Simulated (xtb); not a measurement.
# A xtb job on C2H4O2Te (SMILES O=COC[TeH])

Aim: an optimisation with harmonic vibrations of C2H4O2Te.

The calculation is run with xtb 6.7.1.

### 1 The structure to begin with

C2H4O2Te: 9 atoms, total charge 0, spin state singlet. SMILES: `O=COC[TeH]`. The shape comes from GFN2-xTB, which is rough for such elements, and wasn't checked as a minimum. This is one conformer, not always the lowest. The run starts from this shape.

Bond lengths: O1–C2 1.194 Å, C2–O3 1.322 Å, O3–C4 1.425 Å, C4–Te5 2.150 Å, C2–H6 1.103 Å, C4–H7 1.087 Å, C4–H8 1.087 Å, Te5–H9 1.638 Å. Some angles: O1–C2–O3 126.4°, C2–O3–C4 116.5°, O3–C4–Te5 106.7°, O1–C2–H6 124.9°, O3–C2–H6 108.8°, O3–C4–H7 110.3°, O3–C4–H8 110.1°, Te5–C4–H7 108.9°, Te5–C4–H8 112.0°, C4–Te5–H9 91.4°.

### 2 The job

File .CHRG:

```
0
```

File .UHF:

```
0
```

File input.inp:

```
$scc
   maxiterations=1
$end
```

File mol.xyz:

```xyz
9
C2H4O2Te
O     -1.67223     0.00689     1.49896
C     -0.54716     0.40633     1.51695
O      0.29390     0.42614     0.49723
C     -0.19482    -0.08527    -0.73935
Te     1.42170     0.06316    -2.14966
H     -0.03951     0.82159     2.40412
H     -1.02693     0.51790    -1.09340
H     -0.53297    -1.11068    -0.61265
H      2.29801    -1.04607    -1.32219
```

Command:

```bash
xtb --ohess tight --cycles 30 --input input.inp -- mol.xyz | tee run.log
```

Log:

```text
* xtb version 6.7.1
   ID    Z sym.   atoms
    1    8 O      1, 3
    2    6 C      2, 4
    3   52 Te     5
    4    1 H      6-9

           -------------------------------------------------
          |                Calculation Setup                |
           -------------------------------------------------

          program call               : xtb --ohess tight --cycles 30 --input input.inp -- mol.xyz
          coordinate file            : mol.xyz
          omp threads                :                     1

           -------------------------------------------------
          |                 G F N 2 - x T B                 |
           -------------------------------------------------

[... 2 lines left out ...]
        zeta-weighting                 0.500000
[... 34 lines left out ...]
          :  -> SCF convergence          0.1000000E-05 Eh   :
          :  -> wf. convergence          0.1000000E-03 e    :
[... 8 lines left out ...]
   *** convergence criteria cannot be satisfied within 1 iterations ***
[... 1 line left out ...]
         #    Occupation            Energy/Eh            Energy/eV
      -------------------------------------------------------------
         1        2.0000           -0.8637622             -23.5042
       ...           ...                  ...                  ...
         9        2.0000           -0.5104198             -13.8892
        10        2.0000           -0.4904487             -13.3458
        11        2.0000           -0.4825243             -13.1302
[... 8 lines of this table left out ...]
        20                         -0.0055812              -0.1519
       ...                                ...                  ...
        29                          0.7099123              19.3177
      -------------------------------------------------------------
                  HL-Gap            0.1614162 Eh            4.3924 eV
             Fermi-level           -0.3121747 Eh           -8.4947 eV

 SCC (total)                   0 d,  0 h,  0 min,  0.003 sec
 SCC setup                      ...        0 min,  0.000 sec (  3.079%)
 Dispersion                     ...        0 min,  0.000 sec (  1.303%)
 classical contributions        ...        0 min,  0.000 sec (  0.693%)
 integral evaluation            ...        0 min,  0.001 sec ( 28.011%)
 iterations                     ...        0 min,  0.000 sec ( 14.321%)
 molecular gradient             ...        0 min,  0.002 sec ( 48.303%)
 printout                       ...        0 min,  0.000 sec (  4.001%)

########################################################################
[ERROR] Program stopped due to fatal error
-3- Single point calculation terminated
-2- xtb_calculator_singlepoint: Electronic structure method terminated
-1- scf: Self consistent charge iterator did not converge
########################################################################
```

Standard error:

```text
ERROR STOP
Error termination. Backtrace:
abnormal termination of xtb
```

It took 0.068 s on 1 thread of Intel Xeon Platinum 8488C (Sapphire Rapids), shared host.

### 3 Diagnosis

No converged result was reached.

The telling line is `1- scf: Self consistent charge iterator did not converge`. The fault: the iteration cap is too low for convergence. To mend it: iteration cap at its default in place of 1.
